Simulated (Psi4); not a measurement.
# wB97X-V/6-31G(d) (spherical functions) run of BSiH4O2F (SMILES OB(F)O[SiH3])

What is the energy change on altering one bond length of BSiH4O2F at wB97X-V/6-31G* (spherical functions)? 

The results are computed with Psi4 1.11.

1 further run of the same task is left out (it didn't finish).

### Step 1. Starting point

The species is BSiH4O2F (9 atoms), meant as a singlet with charge 0. As SMILES, `OB(F)O[SiH3]`. Geometry: relaxed at PBE0-D4/def2-TZVP. This is one conformer, not always the lowest.

Bond lengths: O1–B2 1.359 Å, B2–F3 1.334 Å, B2–O4 1.348 Å, O4–Si5 1.655 Å, O1–H6 0.960 Å, Si5–H7 1.480 Å, Si5–H8 1.484 Å, Si5–H9 1.484 Å. Some angles: O1–B2–F3 120.0°, O1–B2–O4 121.1°, F3–B2–O4 118.9°, B2–O4–Si5 131.9°, B2–O1–H6 113.4°, O4–Si5–H7 106.4°, O4–Si5–H8 110.2°, O4–Si5–H9 110.2°, H7–Si5–H8 110.1°, H7–Si5–H9 110.1°.

### Step 2. A single-point energy at wB97X-V/6-31G(d) (spherical functions)

The input, bfh4o2si.inp:

```
memory 2.2 GB

molecule geom {
  0 1
  O
  B 1 1.359197
  F 2 1.334449 1 120.04275
  O 2 1.34756 3 118.87028 1 179.99096
  Si 4 1.654927 2 131.9216 3 179.99385
  H 1 0.95988 2 113.38885 3 -0.01857
  H 5 1.480479 4 106.41385 2 -179.93199
  H 5 1.483561 7 110.07506 4 119.35462
  H 5 1.483596 7 110.07877 8 121.28219
  symmetry c1
  no_reorient
  no_com
}

set basis 6-31G*
set puream true
set e_convergence 1e-09
set d_convergence 1e-08
set scf_type pk
set dft_radial_points 99
set dft_spherical_points 590

E, wfn = energy("wb97x-v", return_wfn=True)
print_variables()
```

Run with:

```console
$ psi4 -n 1 bfh4o2si.inp bfh4o2si.out
```

bfh4o2si.out:

```text
[...]
  Running in c1 symmetry.
[...]
  Nuclear repulsion =  222.106215647762497
[...]
  Multiplicity = 1
[...]
  Nalpha       = 24
  Nbeta        = 24
[...]
    Number of basis functions: 82
[...]
   @RKS iter   1:  -566.87914886080193   -8.02384e-01   8.69438e-03 DIIS/ADIIS
[...]
   @RKS iter  12:  -567.06882639765456    9.09495e-13   1.93547e-09 DIIS
[...]
    Orbital Energies [Eh]
    ---------------------
    Doubly Occupied:
       1A    -66.158423     2A    -24.762878     3A    -19.251061
       4A    -19.237464     5A     -6.938772     6A     -5.410806
       7A     -3.762293     8A     -3.759279     9A     -3.759263
      10A     -1.325658    11A     -1.171520    12A     -1.137939
      13A     -0.718795    14A     -0.679669    15A     -0.638209
      16A     -0.589520    17A     -0.573879    18A     -0.533368
      19A     -0.504686    20A     -0.496676    21A     -0.475421
      22A     -0.459315    23A     -0.428991    24A     -0.421045
[...]
  @RKS Final Energy:  -567.06882639765456
   => Energetics <=
    Nuclear Repulsion Energy =            222.1062156477624967
    One-Electron Energy =               -1225.5364570176463985
    Two-Electron Energy =                 475.4012815077520600
    DFT Exchange-Correlation Energy =     -39.2360897743513917
    Empirical Dispersion Energy =           0.0000000000000000
    VV10 Nonlocal Energy =                  0.1962232388286742
    Total Energy =                       -567.0688263976545613
[...]
 Multipole Moments:
 ------------------------------------------------------------------------------------
     Multipole            Electronic (a.u.)      Nuclear  (a.u.)        Total (a.u.)
 ------------------------------------------------------------------------------------
 L = 1.  Multiply by 2.5417464519 to convert [e a0] to [Debye]
 Dipole X            :          0.0002496            0.0000856            0.0003353
 Dipole Y            :         -7.7830834            7.6924660           -0.0906174
 Dipole Z            :          1.6094354           -2.1382136           -0.5287782
 Magnitude           :                                                    0.5364867
[...]
```

Wall time 2.5 min (1 thread of AMD EPYC 7R43 (Zen 3), shared host); peak memory 1.3 GiB.

### Step 3. The distorted shape at the same level

The input, bfh4o2si.xyz:

```xyz
9
BFH4O2Si
O     -1.224272     0.713041     1.005366
B     -0.005572     1.313441     0.964066
F      0.112528     2.607141     1.269266
O      1.098728     0.623241     0.617566
Si     1.324028    -0.958559     0.186366
H     -1.932672     1.306241     1.265466
H      2.771728    -1.117559    -0.079534
H      0.154500    -1.427600    -1.647800
H      0.908028    -1.854659     1.293166
```

The input, bfh4o2si.py:

```python
import psi4

psi4.set_memory(2200000000)
psi4.set_num_threads(1)
psi4.set_output_file('psi4.out', False)

with open('bfh4o2si.xyz') as f:
    atoms = ''.join(f.readlines()[2:])
molecule = psi4.geometry('0 1\n' + atoms + 'symmetry c1')

psi4.set_options({
    'basis': '6-31G*',
    'reference': 'rks',
    'puream': True,
    'e_convergence': 1e-09,
    'd_convergence': 1e-08,
    'scf_type': 'pk',
    'dft_radial_points': 99,
    'dft_spherical_points': 590,
})

energy_value, wavefunction = psi4.energy('WB97X-V', molecule=molecule, return_wfn=True)
print('E =', round(energy_value, 9))
```

Run with:

```console
$ python bfh4o2si.py
```

psi4.out:

```text
[...]
  Running in c1 symmetry.
[...]
  Nuclear repulsion =  219.717760149146329
[...]
  Multiplicity = 1
[...]
  Nalpha       = 24
  Nbeta        = 24
[...]
    Number of basis functions: 82
[...]
   @RKS iter   1:  -566.79857067639114   -8.98380e-01   8.70458e-03 ADIIS/DIIS
[...]
   @RKS iter  11:  -566.99178810739943   -1.48930e-11   7.32920e-09 DIIS
[...]
    Orbital Energies [Eh]
    ---------------------
    Doubly Occupied:
       1A    -66.204507     2A    -24.769605     3A    -19.255771
       4A    -19.254389     5A     -6.947727     6A     -5.449481
       7A     -3.801106     8A     -3.799317     9A     -3.797371
      10A     -1.332248    11A     -1.178933    12A     -1.150248
      13A     -0.727859    14A     -0.684111    15A     -0.643796
      16A     -0.590657    17A     -0.579874    18A     -0.539909
      19A     -0.510605    20A     -0.504262    21A     -0.481359
      22A     -0.460639    23A     -0.440884    24A     -0.367374
[...]
  @RKS Final Energy:  -566.99178810739943
   => Energetics <=
    Nuclear Repulsion Energy =            219.7177601491463292
    One-Electron Energy =               -1220.1111810035229155
    Two-Electron Energy =                 472.3447693425277976
    DFT Exchange-Correlation Energy =     -39.1393606817891992
    Empirical Dispersion Energy =           0.0000000000000000
    VV10 Nonlocal Energy =                  0.1962240862385125
    Total Energy =                       -566.9917881073994295
[...]
 Multipole Moments:
 ------------------------------------------------------------------------------------
     Multipole            Electronic (a.u.)      Nuclear  (a.u.)        Total (a.u.)
 ------------------------------------------------------------------------------------
 L = 1.  Multiply by 2.5417464519 to convert [e a0] to [Debye]
 Dipole X            :         -1.1901887            0.9278276           -0.2623612
 Dipole Y            :          7.7439044           -7.7376938            0.0062106
 Dipole Z            :          3.1731111           -2.6632955            0.5098156
 Magnitude           :                                                    0.5733968
[...]
```

The script printed:

```text
E = -566.991788107
```

It took 2.4 min on 1 thread of AMD EPYC 7R43 (Zen 3), shared host; peak memory 1.3 GiB.

### Step 4. Summary of results

At wB97X-V/6-31G* (spherical functions):

| quantity | value |
| --- | --- |
| first shape: total energy | -567.06883 Eh |
| first shape: dipole moment | 1.36 D |
| first shape: HOMO energy | -11.46 eV |
| first shape: LUMO energy | 2.66 eV |
| first shape: HOMO–LUMO gap | 14.11 eV |
| distorted shape: total energy | -566.99179 Eh |
| distorted shape: dipole moment | 1.46 D |
| distorted shape: HOMO energy | -10.00 eV |
| distorted shape: LUMO energy | 1.30 eV |
| distorted shape: HOMO–LUMO gap | 11.29 eV |
| energy change with the Si5–H8 bond stretched from 1.484 to 2.225 Å | 2.096 eV |

What this shows: With the Si5–H8 bond stretched from 1.484 to 2.225 Å the energy rises by 2.10 eV (48 kcal/mol). The first shape isn't relaxed at this level, so the change isn't measured from a minimum.
